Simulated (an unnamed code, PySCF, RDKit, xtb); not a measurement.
# Solving C2H3LiO, step by step, part 2 of 2

Task: start from the formula C2H3LiO, draw up candidate structures, narrow them down in stages, and characterise the one that lies lowest at 298.15 K.

xtb, the unnamed code and PySCF; isolated molecules. The steps go on from the part before.

### 11 Free energies and the winner

Energies in kcal/mol from c073a; G adds the thermal terms to the CCSD(T)/def2-TZVPP energy. The columns left of the relaxed level are at the tight-binding geometries.

```
label               SMILES     spin  GFN2-xTB  HF/STO-3G  r2SCAN-D4/def2-SVP  r2SCAN-D4/def2-TZVP  HF/def2-TZVPP  MP2/def2-TZVPP  CCSD(T)/def2-TZVPP     G  share at equilibrium     T1
c073a           [Li][O]C=C  singlet       0.0        0.0                 0.0                  0.0            0.0             0.0                 0.0   0.0               100.0 %  0.015
c059a  [CH3][C]1[Li][O]1 ‡  singlet      30.1       -5.7                19.5                 19.8           17.0            20.1                18.1  17.7               < 0.1 %  0.016
```

‡ marks the bonded skeleton alone, with all bonds drawn single: no Lewis structure was assigned that passes a check against the bond lengths.

Lowest found: c073a, `[Li][O]C=C`, a singlet of point group Cs. Bond lengths: C1–C2 1.344 Å, C2–O4 1.311 Å, Li3–O4 1.611 Å, C1–H5 1.082 Å, C1–H6 1.085 Å, C2–H7 1.100 Å. Angles: C1–C2–O4 126.9°, C2–O4–Li3 174.9°, C1–C2–H7 118.0°, O4–C2–H7 115.2°, C2–C1–H5 120.0°, C2–C1–H6 121.4°, H5–C1–H6 118.6°.

```xyz
7

C    -0.7905   -2.3839   -0.4391
C    -0.5708   -2.0816   -1.7305
Li    0.3012    0.5410   -2.6700
O    -0.1798   -0.9264   -2.2125
H    -1.1133   -3.3793   -0.1634
H    -0.6510   -1.6470    0.3453
H    -0.7295   -2.8714   -2.4796
```

### 12 Density, orbitals and dipole (PBE0/def2-TZVPD)

The input, input.yaml:

```yaml
crystal:
  periodic: [false, false, false]
  atoms:
    - {symbol: C, position_ang: [-0.790491, -2.383925, -0.439087]}
    - {symbol: C, position_ang: [-0.570831, -2.081643, -1.730539]}
    - {symbol: Li, position_ang: [0.301209, 0.541023, -2.669953]}
    - {symbol: O, position_ang: [-0.179845, -0.926367, -2.212517]}
    - {symbol: H, position_ang: [-1.113312, -3.379317, -0.163367]}
    - {symbol: H, position_ang: [-0.651017, -1.646971, 0.345302]}
    - {symbol: H, position_ang: [-0.729511, -2.871393, -2.479604]}
basis:
  gaussian: {orbitals: def2-TZVPD}
hamiltonian: {xc: pbe0}
output: {forces: true, orbitals: {seedname: orbitals}}
```

Run with:

```sh
$ dft run input.yaml --threads 2 --pin off --max-ram 4350MiB --events-out events.jsonl --progress --plain --runs-dir runs
```

Output (excerpt; [...] marks lines left out):

```text
Warning: RAYON_NUM_THREADS=2 ignored (pool sized by the plan → 2); use --threads N
Functional definition: PBE0
  name "PBE0"
[...]
850 factors; their error is unknown
[...]
mean field -4371.24443138 eV, -160.6402699174 hartree, gradient 1.0e-5 eV, S^2 0.000000; 0 other end points of the search recorded, 0 dependent functions left out
[...]
reference -4371.24446647 eV, -160.6402712069 hartree; 13, 13 occupied and 145, 145 virtual orbitals, 850 factors
Total energy: -4371.24446647 eV, -160.6402712069 hartree
Atom 0 at    -0.790491    -2.383925    -0.439087 Å, force     0.037452     0.057382    -0.202376 eV/Å
Atom 1 at    -0.570831    -2.081643    -1.730539 Å, force     0.032739     0.130519     0.058131 eV/Å
Atom 2 at     0.301209     0.541023    -2.669953 Å, force    -0.030293    -0.094088     0.023817 eV/Å
Atom 3 at    -0.179845    -0.926367    -2.212517 Å, force    -0.041991    -0.117472     0.071572 eV/Å
Atom 4 at    -1.113312    -3.379317    -0.163367 Å, force     0.000256    -0.000810    -0.005008 eV/Å
Atom 5 at    -0.651017    -1.646971     0.345302 Å, force    -0.003151    -0.011391    -0.002407 eV/Å
Atom 6 at    -0.729511    -2.871393    -2.479604 Å, force     0.004987     0.035859     0.056271 eV/Å
Dipole moment:     0.431121     1.247729    -0.608212 e Å
```

Run time: 1.9 s. Hardware: 2 threads of Arm Neoverse V2, shared host.

### 13 Frequencies after a tight-binding relaxation (GFN2-xTB)

The input, start.xyz:

```xyz
7
c073a
C     -0.790491    -2.383925    -0.439087
C     -0.570831    -2.081643    -1.730539
Li     0.301209     0.541023    -2.669953
O     -0.179845    -0.926367    -2.212517
H     -1.113312    -3.379317    -0.163367
H     -0.651017    -1.646971     0.345302
H     -0.729511    -2.871393    -2.479604
```

Run with:

```sh
$ xtb start.xyz --gfn 2 --ohess tight
```

Output (excerpt; [...] marks lines left out):

```text
* xtb version 6.7.1
[...]
          :  # basis functions                  19          :
[...]
          :  # electrons                        18          :
[...]
          :  Hamiltonian                  GFN2-xTB          :
[...]
          :  net charge                          0          :
          :  unpaired electrons                  0          :
[...]
   *** convergence criteria satisfied after 10 iterations ***
[...]
   *** GEOMETRY OPTIMIZATION CONVERGED AFTER 11 ITERATIONS ***
[...]
   *** convergence criteria satisfied after 3 iterations ***
[...]
         ::                     SUMMARY                     ::
         :::::::::::::::::::::::::::::::::::::::::::::::::::::
         :: total energy             -10.147727485896 Eh    ::
         :: gradient norm              0.000175294682 Eh/a0 ::
         :: HOMO-LUMO gap              2.549818731242 eV    ::
         ::.................................................::
         :: SCC energy               -10.281462089824 Eh    ::
         :: -> isotropic ES            0.074096745500 Eh    ::
         :: -> anisotropic ES          0.009241867536 Eh    ::
         :: -> anisotropic XC          0.001189401706 Eh    ::
         :: -> dispersion             -0.002665870902 Eh    ::
         :: repulsion energy           0.133734603928 Eh    ::
         :: add. restraining           0.000000000000 Eh    ::
         :: total charge              -0.000000000000 e     ::
         :::::::::::::::::::::::::::::::::::::::::::::::::::::
[...]
         9        2.0000           -0.3233666              -8.7993 (HOMO)
        10                         -0.2296625              -6.2494 (LUMO)
[...]
     #   Z          covCN         q      C6AA      α(0)
     1   6          2.834    -0.165    32.279     9.310
     2   6          2.871     0.132    25.100     8.213
     3   3          0.774     0.569    40.489    20.326
     4   8          1.518    -0.569    24.546     6.682
     5   1          0.926     0.016     2.796     2.615
     6   1          0.926     0.018     2.757     2.596
     7   1          0.924    -0.002     3.088     2.748
[...]
          | TOTAL ENERGY              -10.147727485896 Eh   |
          | TOTAL ENTHALPY            -10.097101755657 Eh   |
          | TOTAL FREE ENERGY         -10.129295073612 Eh   |
          | GRADIENT NORM               0.000175202329 Eh/α |
[...]
```

### 14 Electronic excitations (TD-PBE0/def2-SVPD)

An in-house driver calls PySCF's response routines at TD-PBE0/def2-SVPD; it has no typed input.

Output:

```text
coarse grid: 6192 points
cycle   1  E = -160.2977000689  dE =  3.053e-01  |g| = 8.197e-01  |ddm| = 3.383e+00
cycle   2  E = -159.7865451031  dE =  5.112e-01  |g| = 1.728e+00  |ddm| = 2.281e+00
cycle   3  E = -160.4300778919  dE = -6.435e-01  |g| = 2.034e-01  |ddm| = 1.678e+00
cycle   4  E = -160.4370448568  dE = -6.967e-03  |g| = 1.180e-01  |ddm| = 3.464e-01
cycle   5  E = -160.4406458570  dE = -3.601e-03  |g| = 1.493e-02  |ddm| = 1.284e-01
cycle   6  E = -160.4406966496  dE = -5.079e-05  |g| = 5.515e-03  |ddm| = 2.338e-02
cycle   7  E = -160.4407043616  dE = -7.712e-06  |g| = 6.197e-04  |ddm| = 6.377e-03
final grid: 60592 points
cycle   8  E = -160.4717811071  dE = -7.525e-05  |g| = 1.300e-02  |ddm| = 5.517e-02
cycle   9  E = -160.4717135286  dE =  6.758e-05  |g| = 2.262e-02  |ddm| = 2.808e-02
cycle  10  E = -160.4718127097  dE = -9.918e-05  |g| = 2.171e-03  |ddm| = 1.947e-02
cycle  11  E = -160.4718137511  dE = -1.041e-06  |g| = 6.595e-04  |ddm| = 2.693e-03
cycle  12  E = -160.4718138590  dE = -1.079e-07  |g| = 1.574e-04  |ddm| = 7.643e-04
cycle  13  E = -160.4718138648  dE = -5.801e-09  |g| = 4.560e-05  |ddm| = 1.994e-04
cycle  14  E = -160.4718138653  dE = -5.404e-10  |g| = 6.403e-06  |ddm| = 6.148e-05
converged SCF energy = -160.4718138653

Static polarisability (au): isotropic 41.324, principal 29.107 37.729 57.137

Singlet excitations
state   eV       nm        f      main configurations
  1   2.8281    438.4   0.00357   H->L 0.99
  2   4.1968    295.4   0.01338   H-1->L 0.99
  3   4.4230    280.3   0.00025   H->L+2 0.99
  4   4.4655    277.6   0.05307   H->L+1 0.99
  5   4.9749    249.2   0.00629   H->L+3 0.98
  6   5.6368    220.0   0.00697   H->L+4 0.99
  7   5.7609    215.2   0.00067   H-1->L+1 0.96
  8   5.9289    209.1   0.09378   H-1->L+2 0.95

Triplet excitations (Tamm-Dancoff, eV): 2.7978 3.9314 4.1324
```

The roots found:

```csv
excited state,energy (eV),strength
1,2.828,0.0036
2,4.197,0.0134
3,4.423,0.0003
4,4.465,0.0531
5,4.975,0.0063
6,5.637,0.0070
7,5.761,0.0007
8,5.929,0.0938
```

### 15 NMR shieldings (GIAO PBE0/pcSseg-1)

An in-house driver calls PySCF's response routines at GIAO PBE0/pcSseg-1; it has no typed input.

Output:

```text
coarse grid: 6192 points
cycle   1  E = -160.3812254898  dE =  3.350e-01  |g| = 8.595e-01  |ddm| = 2.181e+00
cycle   2  E = -159.8320162441  dE =  5.492e-01  |g| = 1.799e+00  |ddm| = 1.771e+00
cycle   3  E = -160.5157978452  dE = -6.838e-01  |g| = 2.266e-01  |ddm| = 1.398e+00
cycle   4  E = -160.5241007892  dE = -8.303e-03  |g| = 1.307e-01  |ddm| = 2.551e-01
cycle   5  E = -160.5283869268  dE = -4.286e-03  |g| = 1.622e-02  |ddm| = 9.873e-02
cycle   6  E = -160.5284417928  dE = -5.487e-05  |g| = 6.439e-03  |ddm| = 1.646e-02
cycle   7  E = -160.5284519791  dE = -1.019e-05  |g| = 8.172e-04  |ddm| = 4.709e-03
cycle   8  E = -160.5284521513  dE = -1.722e-07  |g| = 6.474e-05  |ddm| = 9.381e-04
final grid: 60592 points
cycle   9  E = -160.5600543563  dE = -6.972e-05  |g| = 1.316e-02  |ddm| = 2.164e-02
cycle  10  E = -160.5599937885  dE =  6.057e-05  |g| = 2.240e-02  |ddm| = 2.107e-02
cycle  11  E = -160.5600838062  dE = -9.002e-05  |g| = 2.242e-03  |ddm| = 1.447e-02
cycle  12  E = -160.5600848526  dE = -1.046e-06  |g| = 7.143e-04  |ddm| = 2.102e-03
cycle  13  E = -160.5600849753  dE = -1.227e-07  |g| = 1.666e-04  |ddm| = 5.674e-04
cycle  14  E = -160.5600849817  dE = -6.488e-09  |g| = 4.276e-05  |ddm| = 1.464e-04
cycle  15  E = -160.5600849822  dE = -4.468e-10  |g| = 6.305e-06  |ddm| = 2.989e-05
converged SCF energy = -160.5600849822

GIAO shielding tensors (ppm)
atom      isotropic    diamagn.    paramagn.     s11        s22        s33       span
  0 C       98.528     256.399    -157.871     -2.426    148.530    149.479    151.905
  1 C       20.760     243.689    -222.928    -91.056     49.301    104.035    195.090
  2 Li      90.257     100.866     -10.609     82.548     84.865    103.357     20.809
  3 O      160.167     400.725    -240.558     37.939    188.784    253.778    215.840
  4 H       27.990      28.998      -1.008     25.875     27.177     30.918      5.044
  5 H       27.535      33.794      -6.260     24.760     26.703     31.141      6.381
  6 H       24.327      25.627      -1.300     21.515     24.382     27.083      5.567
```

Isotropic shieldings (absolute, not shifts):

```
atoms  shielding (ppm)
   C1             98.5
   C2             20.8
  Li3             90.3
   O4            160.2
   H5            27.99
   H6            27.53
   H7            24.33
```

### 16 The cation at the same geometry (PBE0/def2-TZVPD)

input.yaml, as its differences from that of step 12:

```diff
@@ -12,3 +12,4 @@
   gaussian: {orbitals: def2-TZVPD}
+total_charge: 1
+magnetization: {spin_polarized: true, initial_magnetization: 1}
 hamiltonian: {xc: pbe0}
-output: {forces: true, orbitals: {seedname: orbitals}}
```

Run with:

```sh
$ dft run input.yaml --threads 2 --pin off --max-ram 4350MiB --events-out events.jsonl --progress --plain --runs-dir runs
```

Output:

```text
Warning: RAYON_NUM_THREADS=2 ignored (pool sized by the plan → 2); use --threads N
[... 2 set-up lines as earlier in the session ...]
  parameter a = 0.25
  parameter kappa = 0.804
  parameter beta = 0.06672455060314922
  exchange = (1 - a)*pbe_x(kappa = kappa, mu = beta*pi^2/3) + a*exact_x
  correlation = pbe_c(beta = beta)
850 factors; their error is unknown
mean field evaluation 1: about -4351.0485 eV, gradient 5.9e1 eV
mean field evaluation 2: about -4305.2881 eV, gradient 1.1e2 eV
mean field evaluation 4: about -4363.8180 eV, gradient 6.7e0 eV
mean field evaluation 8: about -4364.0712 eV, gradient 1.7e-1 eV
mean field evaluation 16: about -4364.0679 eV, gradient 7.4e-4 eV
mean field -4364.06794092 eV, -160.3765387573 hartree, gradient 7.1e-5 eV, S^2 0.764058; 0 other end points of the search recorded, 0 dependent functions left out
reference -4364.06797235 eV, -160.3765399125 hartree; 13, 12 occupied and 145, 146 virtual orbitals, 850 factors
Total energy: -4364.06797235 eV, -160.3765399125 hartree
```

Wall time 2.7 s (2 threads of Arm Neoverse V2, shared host).

Difference from the parent: 7.18 eV.

### 17 The anion at the same geometry (PBE0/def2-TZVPD)

The input, input.yaml:

```yaml
crystal:
  periodic: [false, false, false]
  atoms:
    - symbol: C
      position_ang: [-0.790491, -2.383925, -0.439087]
    - symbol: C
      position_ang: [-0.570831, -2.081643, -1.730539]
    - symbol: Li
      position_ang: [0.301209, 0.541023, -2.669953]
    - symbol: O
      position_ang: [-0.179845, -0.926367, -2.212517]
    - symbol: H
      position_ang: [-1.113312, -3.379317, -0.163367]
    - symbol: H
      position_ang: [-0.651017, -1.646971, 0.345302]
    - symbol: H
      position_ang: [-0.729511, -2.871393, -2.479604]
basis:
  gaussian: {orbitals: def2-TZVPD}
total_charge: -1
magnetization: {spin_polarized: true, initial_magnetization: 1}
hamiltonian: {xc: {name: PBE0}}
scf: {lower_state_search: "off"}
```

Run with:

```sh
$ dft run input.yaml --threads 2 --pin off --max-ram 4350MiB --events-out events.jsonl --progress --plain --runs-dir runs
```

Output (excerpt; [...] marks lines left out):

```text
Warning: RAYON_NUM_THREADS=2 ignored (pool sized by the plan → 2); use --threads N
[... 2 set-up lines as earlier in the session ...]
[...]
850 factors; their error is unknown
[...]
mean field -4371.76611588 eV, -160.6594414692 hartree, gradient 9.9e-6 eV, S^2 0.750139; 0 other end points of the search recorded, 0 dependent functions left out
reference -4371.76617852 eV, -160.6594437712 hartree; 14, 13 occupied and 144, 145 virtual orbitals, 850 factors
Total energy: -4371.76617852 eV, -160.6594437712 hartree
Checks for a lower state left out: stability, starts, cluster_reference, orbital_swaps, neighbouring_geometries, increment
```

Run time: 1.9 s. Hardware: 2 threads of Arm Neoverse V2, shared host.

Parent less the species with the added electron: 0.52 eV.

### 18 The triplet at the same geometry (PBE0/def2-TZVPD)

input.yaml, as its differences from that of step 17:

```diff
@@ -19,5 +19,3 @@
   gaussian: {orbitals: def2-TZVPD}
-total_charge: -1
-magnetization: {spin_polarized: true, initial_magnetization: 1}
 hamiltonian: {xc: {name: PBE0}}
-scf: {lower_state_search: "off"}
+magnetization: {spin_polarized: true, initial_magnetization: 2}
```

Run with:

```sh
$ dft run input.yaml --threads 2 --pin off --max-ram 4350MiB --events-out events.jsonl --progress --plain --runs-dir runs
```

Output (excerpt; [...] marks lines left out):

```text
Warning: RAYON_NUM_THREADS=2 ignored (pool sized by the plan → 2); use --threads N
[... 7 set-up lines as earlier in the session ...]
850 factors; their error is unknown
mean field evaluation 1: about -4359.1185 eV, gradient 4.3e1 eV
mean field evaluation 2: about -4315.5539 eV, gradient 9.3e1 eV
mean field evaluation 4: about -4366.8851 eV, gradient 8.8e0 eV
mean field evaluation 8: about -4367.7938 eV, gradient 5.4e0 eV
mean field evaluation 16: about -4368.0386 eV, gradient 2.6e-2 eV
mean field evaluation 32: about -4368.0387 eV, gradient 2.1e-2 eV
mean field evaluation 64: about -4367.8195 eV, gradient 1.8e0 eV
mean field -4368.03870980 eV, -160.5224618223 hartree, gradient 9.2e-6 eV, S^2 2.022349; 6 other end points of the search recorded, 0 dependent functions left out
reference -4368.03875234 eV, -160.5224633854 hartree; 14, 12 occupied and 144, 146 virtual orbitals, 850 factors
Total energy: -4368.03875234 eV, -160.5224633854 hartree
```

Wall time 20 s (2 threads of Arm Neoverse V2, shared host); peak memory 0.45 GiB.

It lies 3.21 eV above the singlet.

### 19 Stability of the closed-shell solution (PBE0/def2-SVP)

The input, calc.py:

```python
from pyscf import gto, dft

mol = gto.M(
    atom='''
C     -0.790491    -2.383925    -0.439087
C     -0.570831    -2.081643    -1.730539
Li     0.301209     0.541023    -2.669953
O     -0.179845    -0.926367    -2.212517
H     -1.113312    -3.379317    -0.163367
H     -0.651017    -1.646971     0.345302
H     -0.729511    -2.871393    -2.479604
''',
    max_memory=3100,
    charge=0,
    basis='def2-svp',
    verbose=3,
)

ks = dft.RKS(mol)
ks.xc = 'pbe0'
ks = ks.density_fit(auxbasis='def2-universal-jkfit')
ks.grids.level = 3
ks.max_cycle = 100
ks.kernel()
if not ks.converged:
    ks = ks.newton().run(ks.mo_coeff, ks.mo_occ)

etot = ks.e_tot
print('Final energy', etot)
mo_i, mo_e, stable_i, stable_e = ks.stability(internal=True, external=True, return_status=True)
print('stable: internal', stable_i, 'external', stable_e)
```

Run with:

```sh
$ OMP_NUM_THREADS=2 python calc.py
```

Output:

```text
converged SCF energy = -160.460403000318
Final energy -160.46040300031805
<class 'pyscf.df.df_jk.DFRKS'> wavefunction is stable in the internal stability analysis
<class 'pyscf.df.df_jk.DFRKS'> wavefunction is stable in the real -> complex stability analysis
<class 'pyscf.df.df_jk.DFRKS'> wavefunction is stable in the RHF/RKS -> UHF/UKS stability analysis
stable: internal True external True
```

### 20 Outcome

The summary covers parts 1 to 2.

```
                                                      quantity                                                                    value
                                        lowest structure found                                                  [Li][O]C=C, singlet, Cs
                                                 next finalist                  [CH3][C]1[Li][O]1 ‡, singlet, 17.7 kcal/mol higher in G
                     share at equilibrium, among the finalists                                                                  100.0 %
                                                        funnel  57 starts, 36 minima at GFN2-xTB, 7 screening runs, 3 relaxed, 2 ranked
harmonic wavenumbers, lowest and highest (r2SCAN-D4/def2-TZVP)                                                        112 and 3233 cm⁻¹
                           rotational constants, same geometry                                               1.647, 0.1944, 0.1739 cm⁻¹
                               dipole moment (PBE0/def2-TZVPD)                                                                   6.98 D
                                 HOMO energy (PBE0/def2-TZVPD)                                                                 -4.97 eV
                                 LUMO energy (PBE0/def2-TZVPD)                                                                 -1.24 eV
                               HOMO–LUMO gap (PBE0/def2-TZVPD)                                                                  3.73 eV
                         lowest excitation (TD-PBE0/def2-SVPD)                                                      2.83 eV (f = 0.004)
                  strongest of the states computed, same level                                                      5.93 eV (f = 0.094)
           lowest triplet excitation, same level, Tamm-Dancoff                                                                  2.80 eV
                                    vertical ionisation energy                                                                  7.18 eV
                                    vertical electron affinity                                                                  0.52 eV
                                 vertical triplet less singlet                                                                 +3.21 eV
```

What this shows: `[Li][O]C=C` comes out lowest. The margin of 17.7 kcal/mol over the next finalist is beyond the usual error of the last level; it says nothing of structures that weren't ranked. GFN2-xTB, r2SCAN-D4/def2-SVP, r2SCAN-D4/def2-TZVP, HF/def2-TZVPP and MP2/def2-TZVPP already put its bonding pattern lowest among the structures in one piece; HF/STO-3G favours the singlet [CH3][C]1[Li][O]1 ‡. Lowest found is not proven lowest: the search is finite, and each finalist counts with one conformer. Patterns outside the rules of the enumeration were met only by chance. Bonds to the alkali or alkaline-earth atom are largely ionic, and its place along soft bends is ill-defined.

‡ marks the bonded skeleton alone, with all bonds drawn single: no Lewis structure was assigned that passes a check against the bond lengths.
